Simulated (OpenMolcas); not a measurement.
# CH3F4MoN− ([Mo(NMe)F4]-): a chain of runs

Wanted: a series of 9 runs (ROHF/ANO-RCC-MB, CASSCF(1,5)/ANO-RCC-VDZ, CASPT2(1,5)/ANO-RCC-VDZ, SC-NEVPT2(1,5)/ANO-RCC-VDZ, MC-PDFT[tOPBE](1,5)/ANO-RCC-VDZ) of CH3F4MoN− ([Mo(NMe)F4]-). 

The results are computed with OpenMolcas 26.06.

## Step 1: The molecule

CH3F4MoN−: 10 atoms, total charge -1, spin state doublet. As SMILES, `C[N]=[Mo-]([F])([F])([F])[F]`. Geometry: a GFN2-xTB relaxation, a rough one for these elements and not checked as a minimum.

Bond lengths: Mo1–N2 1.736 Å, N2–C3 1.417 Å, Mo1–F7 1.952 Å, Mo1–F8 1.952 Å, Mo1–F9 1.951 Å, Mo1–F10 1.950 Å, C3–H4 1.099 Å, C3–H5 1.099 Å, C3–H6 1.099 Å. Some angles: Mo1–N2–C3 179.9°, N2–Mo1–F7 109.8°, N2–Mo1–F8 109.9°, N2–Mo1–F9 109.8°, N2–Mo1–F10 110.1°, F7–Mo1–F8 83.5°, F7–Mo1–F9 140.4°, F7–Mo1–F10 83.5°, F8–Mo1–F9 83.2°, F8–Mo1–F10 140.0°.

## Step 2: The energy at ROHF/ANO-RCC-MB (DKH2) (run 1)

Input file step1.input:

```
* CH3F4MoN Hartree-Fock
>>> EXPORT MOLCAS_PRINT=2

&GATEWAY
  Coord
  10
  angstrom
  Mo       0.008910       0.006330      -1.286340
  N       -0.000900      -0.003430       0.449840
  C       -0.010510      -0.011040       1.866590
  H       -1.029870       0.132500       2.251360
  H        0.369470      -0.966850       2.254430
  H        0.621880       0.794550       2.265820
  F        1.849010       0.017340      -1.937320
  F        0.001910       1.845400      -1.941140
  F       -1.823200       0.005760      -1.956050
  F        0.013300      -1.820560      -1.967180
  Basis = ANO-RCC-MB
  Group = NoSym

&SEWARD

&SCF
  UHF
  Charge = -1
  Spin = 2
  PrOrbitals = 1

&RASSCF
  FileOrb = $Project.UnaOrb
  Spin = 2
  Nactel = 1 0 0
  Inactive = 47
  Ras2 = 1
  OutOrbitals = Canonical
  OrbListing = Nothing
```

The run is started by

```
export MOLCAS_MEM=1860
pymolcas step1.input > step1.log
```

The log of the run:

```text
--- Start Module: gateway ---
[...]
--- Stop Module: gateway /rc=_RC_ALL_IS_WELL_ ---
[...]
      Basis functions           60
[...]
--- Start Module: scf ---
[...]
       Convergence after  43 Iterations
[...]
::    Total SCF energy                              -4537.9054910677
[...]
      Total spin, S                                     0.7375601083
[...]
--- Stop Module: scf /rc=_RC_ALL_IS_WELL_ ---
[...]
--- Start Module: rasscf ---
[...]
      Number of active orbitals                  1
[...]
      Spin quantum number                      0.5
[...]
      Active orbitals                            1
[...]
      Number of CSFs                             1
[...]
      Number of root(s) required                 1
[...]
      Convergence after 12 iterations
[...]
      printout of CI-coefficients larger than  0.05 for root  1
      energy=   -4537.893469
      conf/sym  1     Coeff  Weight
             1  u   1.00000 1.00000
      Natural orbitals and occupation numbers for root  1
      sym 1:   1.000000
      ************************************************************************************************************************
      *                                                    Final results                                                     *
[...]
::    RASSCF root number  1 Total energy:  -4537.89346948
[...]
      Total electronic charge=   95.000000
      Total            charge=   -1.000000
[...]
      Dipole Moment (debye):
      Origin of the operator (angstrom)=    0.0073    0.0065   -1.1760
                   X= -1.7662E-02               Y= -4.6001E-02               Z=  4.8790E+00           Total=  4.8792E+00
      Center of Charge (angstrom)
[...]
--- Stop Module: rasscf /rc=_RC_ALL_IS_WELL_ ---
[...]
```

It took 29 s on 1 thread of Arm Neoverse N1, shared host; peak memory 0.41 GiB.

## Step 3: The excited states at CASSCF(1,5)/ANO-RCC-VDZ (DKH2, RICD fitting, 5 states averaged) (run 2)

Input file step2.input:

```
&GATEWAY
Coord
10
angstrom
Mo       0.008910       0.006330      -1.286340
N       -0.000900      -0.003430       0.449840
C       -0.010510      -0.011040       1.866590
H       -1.029870       0.132500       2.251360
H        0.369470      -0.966850       2.254430
H        0.621880       0.794550       2.265820
F        1.849010       0.017340      -1.937320
F        0.001910       1.845400      -1.941140
F       -1.823200       0.005760      -1.956050
F        0.013300      -1.820560      -1.967180
Basis=ANO-RCC-MB
Group=NoSym
&SEWARD
&RASSCF
FileOrb=$CurrDir/step1.RasOrb
Spin=2
Nactel=1 0 0
Inactive=47
Ras2=5
CIRoot=5 5 1
OrbListing=Nothing
>>> COPY $Project.RunFile RUNFIL1
>>> COPY $Project.RasOrb INPORB
&GATEWAY
Coord
10
angstrom
Mo       0.008910       0.006330      -1.286340
N       -0.000900      -0.003430       0.449840
C       -0.010510      -0.011040       1.866590
H       -1.029870       0.132500       2.251360
H        0.369470      -0.966850       2.254430
H        0.621880       0.794550       2.265820
F        1.849010       0.017340      -1.937320
F        0.001910       1.845400      -1.941140
F       -1.823200       0.005760      -1.956050
F        0.013300      -1.820560      -1.967180
Basis=ANO-RCC-VDZ
Group=NoSym
RICD
&SEWARD
>>> COPY $Project.RunFile RUNFIL2
&EXPBAS
&RASSCF
FileOrb=$Project.ExpOrb
Spin=2
Nactel=1 0 0
Inactive=47
Ras2=5
CIRoot=5 5 1
OrbListing=Nothing
OrbAppear=Compact
```

The run is started by

```
export MOLCAS_MEM=1860
pymolcas step2.input > step2.log
```

The log of the run:

```text
--- Start Module: gateway ---
[...]
      Basis functions           60
[...]
      Number of active orbitals                  5
[...]
      Spin quantum number                      0.5
[...]
      Active orbitals                            5
[...]
      Number of CSFs                             5
[...]
      Number of root(s) required                 5
[...]
      Convergence after 13 iterations
[...]
      Natural orbitals and occupation numbers for root  1
      sym 1:   1.000000  -0.000000   0.000000   0.000000   0.000000
      Natural orbitals and occupation numbers for root  2
      sym 1:  -0.000000   0.000000   1.000000   0.000000   0.000000
      Natural orbitals and occupation numbers for root  3
      sym 1:  -0.000000   0.000000  -0.000000   1.000000   0.000000
[...]
::    RASSCF root number  1 Total energy:  -4537.88743916
::    RASSCF root number  2 Total energy:  -4537.79815324
[...]
      Basis functions           96
[...]
--- Start Module: expbas ---
[...]
      Convergence after 11 iterations
[...]
      Natural orbitals and occupation numbers for root  2
      sym 1:   0.000000  -0.000000   1.000000  -0.000000   0.000000
      Natural orbitals and occupation numbers for root  3
      sym 1:  -0.000000   0.000000  -0.000000   1.000000  -0.000000
      Natural orbitals and occupation numbers for root  4
      sym 1:   0.000000   1.000000  -0.000000   0.000000  -0.000000
      Natural orbitals and occupation numbers for root  5
      sym 1:  -0.000000   0.000000  -0.000000   0.000000   1.000000
[...]
::    RASSCF root number  2 Total energy:  -4538.05927233
::    RASSCF root number  3 Total energy:  -4538.05890250
::    RASSCF root number  4 Total energy:  -4538.04392198
::    RASSCF root number  5 Total energy:  -4538.02873569
[...]
      Total electronic charge=   95.000000
      Total            charge=   -1.000000
[...]
```

Run time: 49 s. Hardware: 1 thread of Arm Neoverse N1, shared host; peak memory 0.41 GiB.

The roots found:

```tsv
excited state	energy (eV)
1	2.431
2	2.441
3	2.848
4	3.262
```

Run 3 isn't shown in full; the table further down has it.

## Step 4: A calculation of the kind “magnetism” at CASPT2(1,5)/ANO-RCC-VDZ (DKH2, RICD fitting, ipea shift 0.25 Eh, multiplet size 2, pt2 variant MS, 5 states averaged) (run 4)

Input file step4.inp:

```
* CH3F4MoN CASPT2
&GATEWAY
Coord
10
angstrom
Mo       0.008910       0.006330      -1.286340
N       -0.000900      -0.003430       0.449840
C       -0.010510      -0.011040       1.866590
H       -1.029870       0.132500       2.251360
H        0.369470      -0.966850       2.254430
H        0.621880       0.794550       2.265820
F        1.849010       0.017340      -1.937320
F        0.001910       1.845400      -1.941140
F       -1.823200       0.005760      -1.956050
F        0.013300      -1.820560      -1.967180
Basis=ANO-RCC-VDZ
Group=NoSym
RICD
AMFI
AngMom=0.0 0.0 0.0
&SEWARD
&RASSCF
FileOrb=$CurrDir/step2.RasOrb
Spin=2
Nactel=1 0 0
Inactive=47
Ras2=5
CIRoot=5 5 1
OrbListing=Nothing
OrbAppear=Compact
&CASPT2
Multistate=all
Imaginary=0.3
>>> COPY $Project.JobMix JOB001
&RASSI
NrOfJobIphs=1 all
SpinOrbit
EJob
MEES
EPRG=1.0
Properties=3
'ANGMOM' 1
'ANGMOM' 2
'ANGMOM' 3
&SINGLE_ANISO
MLTP=1
2
TINT=0 300 4
```

The run is started by

```
export MOLCAS_MEM=1860
pymolcas step4.inp > step4.log
```

The log of the run:

```text
--- Start Module: gateway ---
[...]
--- Stop Module: gateway /rc=_RC_ALL_IS_WELL_ ---
[...]
      Basis functions           96
[...]
      Number of active orbitals                  5
[...]
      Spin quantum number                      0.5
[...]
      Active orbitals                            5
[...]
      Number of CSFs                             5
[...]
      Number of root(s) required                 5
[...]
      Convergence after  4 iterations
[...]
      Natural orbitals and occupation numbers for root  1
      sym 1:   1.000000   0.000000   0.000000  -0.000000  -0.000000
      Natural orbitals and occupation numbers for root  2
      sym 1:  -0.000000  -0.000000   0.000000   1.000000  -0.000000
      Natural orbitals and occupation numbers for root  3
      sym 1:  -0.000000   0.000000   1.000000  -0.000000  -0.000000
      Natural orbitals and occupation numbers for root  4
      sym 1:  -0.000000   1.000000  -0.000000  -0.000000   0.000000
      Natural orbitals and occupation numbers for root  5
      sym 1:   0.000000   0.000000  -0.000000   0.000000   1.000000
      ************************************************************************************************************************
      *                                                    Final results                                                     *
[...]
::    RASSCF root number  1 Total energy:  -4538.14859790
::    RASSCF root number  2 Total energy:  -4538.05927330
[...]
      Total electronic charge=   95.000000
      Total            charge=   -1.000000
[...]
--- Start Module: rassi ---
[...]
::    SO-RASSI State    7     Total energy:   -4539.06620025712255
::    SO-RASSI State    8     Total energy:   -4539.06620025712255
::    SO-RASSI State    9     Total energy:   -4539.04905404571309
::    SO-RASSI State   10     Total energy:   -4539.04905404571309
[...]
```

Run time: 36 s. Hardware: 1 thread of Arm Neoverse N1, shared host; peak memory 0.29 GiB.

The roots found:

```tsv
excited state	energy (eV)	strength	label
1	2.733	0.0000	doublet
2	2.884	0.0000	doublet
3	2.893	0.0000	doublet
4	3.381	0.0000	doublet
```

Runs 5 to 8 aren't shown in full; the table further down has their settings and results.

## Step 5: The excited states at CASPT2(1,5)/ANO-RCC-VDZ (DKH2, RICD fitting, ipea shift 0.25 Eh, pt2 variant RMS, 5 states averaged) (run 9)

Input file step9.input:

```
&GATEWAY
  COORD
  10
  angstrom
  Mo       0.008910       0.006330      -1.286340
  N       -0.000900      -0.003430       0.449840
  C       -0.010510      -0.011040       1.866590
  H       -1.029870       0.132500       2.251360
  H        0.369470      -0.966850       2.254430
  H        0.621880       0.794550       2.265820
  F        1.849010       0.017340      -1.937320
  F        0.001910       1.845400      -1.941140
  F       -1.823200       0.005760      -1.956050
  F        0.013300      -1.820560      -1.967180
  BASIS=ANO-RCC-VDZ
  GROUP=NoSym
  RICD

&SEWARD

&RASSCF
  FILEORB=$CurrDir/step2.RasOrb
  SPIN=2
  NACTEL=1 0 0
  INACTIVE=47
  RAS2=5
  CIROOT=5 5 1
  ORBLISTING=Nothing
  ORBAPPEAR=Compact

&CASPT2
  RMULTISTATE=all
  IPEA=0.25
  CONVERGENCE=0.0001
```

The run is started by

```
export MOLCAS_MEM=1860
pymolcas step9.input > step9.log
```

The log of the run:

```text
[...]
      Basis functions           96
[...]
      Number of active orbitals                  5
[...]
      Spin quantum number                      0.5
[...]
      Active orbitals                            5
[...]
      Number of CSFs                             5
[...]
      Number of root(s) required                 5
[...]
      Convergence after  4 iterations
[...]
      printout of CI-coefficients larger than  0.05 for root  1
      energy=   -4538.148598
      conf/sym  11111     Coeff  Weight
             1  u0000   0.81638 0.66647
             2  0u000   0.57663 0.33250
[...]
      Natural orbitals and occupation numbers for root  1
      sym 1:   1.000000   0.000000   0.000000  -0.000000  -0.000000
      Natural orbitals and occupation numbers for root  2
      sym 1:  -0.000000  -0.000000   0.000000   1.000000  -0.000000
      Natural orbitals and occupation numbers for root  3
      sym 1:  -0.000000   0.000000   1.000000  -0.000000  -0.000000
      Natural orbitals and occupation numbers for root  4
      sym 1:  -0.000000   1.000000  -0.000000  -0.000000   0.000000
      Natural orbitals and occupation numbers for root  5
      sym 1:   0.000000   0.000000  -0.000000   0.000000   1.000000
      ************************************************************************************************************************
      *                                                    Final results                                                     *
[...]
::    RASSCF root number  1 Total energy:  -4538.14859790
::    RASSCF root number  2 Total energy:  -4538.05927330
[...]
::    RMS-CASPT2 Root  2     Total energy:  -4539.07370777
::    RMS-CASPT2 Root  3     Total energy:  -4539.06808880
::    RMS-CASPT2 Root  4     Total energy:  -4539.06806430
::    RMS-CASPT2 Root  5     Total energy:  -4539.05000645
[...]
```

Wall time 35 s (1 thread of Arm Neoverse N1, shared host); peak memory 0.29 GiB.

The roots found:

```tsv
excited state	energy (eV)
1	2.735
2	2.888
3	2.889
4	3.380
```

## Step 6: The series

```tsv
run	level	integral approximation	task	energy (Eh)	wall time
1	ROHF/ANO-RCC-MB (DKH2)	none	energy	-4537.893469	29 s
2	CASSCF(1,5)/ANO-RCC-VDZ (DKH2, RICD fitting, 5 states averaged)	RICD	excited	-4538.148599	49 s
3	CASSCF(1,5)/ANO-RCC-VDZ (DKH2, RICD fitting, multiplet size 2, 5 states averaged)	RICD	magnetism	-4538.148598	20 s
4	CASPT2(1,5)/ANO-RCC-VDZ (DKH2, RICD fitting, ipea shift 0.25 Eh, multiplet size 2, pt2 variant MS, 5 states averaged)	RICD	magnetism	-4539.173692	36 s
5	SC-NEVPT2(1,5)/ANO-RCC-VDZ (DKH2, RICD fitting, pt2 variant QD-SC-NEVPT2, 5 states averaged)	RICD	excited	-4539.146647	29 s
6	MC-PDFT[tOPBE](1,5)/ANO-RCC-VDZ (DKH2, RICD fitting, 5 states averaged)	RICD	excited	-4543.733144	34 s
7	CASPT2(1,5)/ANO-RCC-VDZ (DKH2, RICD fitting, ipea shift 0.25 Eh, pt2 variant SS)	RICD	energy	-4539.166849	23 s
8	SC-NEVPT2(1,5)/ANO-RCC-VDZ (DKH2, RICD fitting, pt2 variant SC-NEVPT2)	RICD	energy	-4539.135023	22 s
9	CASPT2(1,5)/ANO-RCC-VDZ (DKH2, RICD fitting, ipea shift 0.25 Eh, pt2 variant RMS, 5 states averaged)	RICD	excited	-4539.174222	35 s
```

## Step 7: What came out

| quantity | value |
| --- | --- |
| run 9, CASPT2(1,5)/ANO-RCC-VDZ: energy of the lowest of 5 roots | -4539.17422 Eh |
| run 9, CASPT2(1,5)/ANO-RCC-VDZ: lowest excitation energy within this active space | 2.74 eV |

**Reading.** In run 1 the basis is minimal, so the values are rough. All runs together took 4.6 min, the longest 49 s.
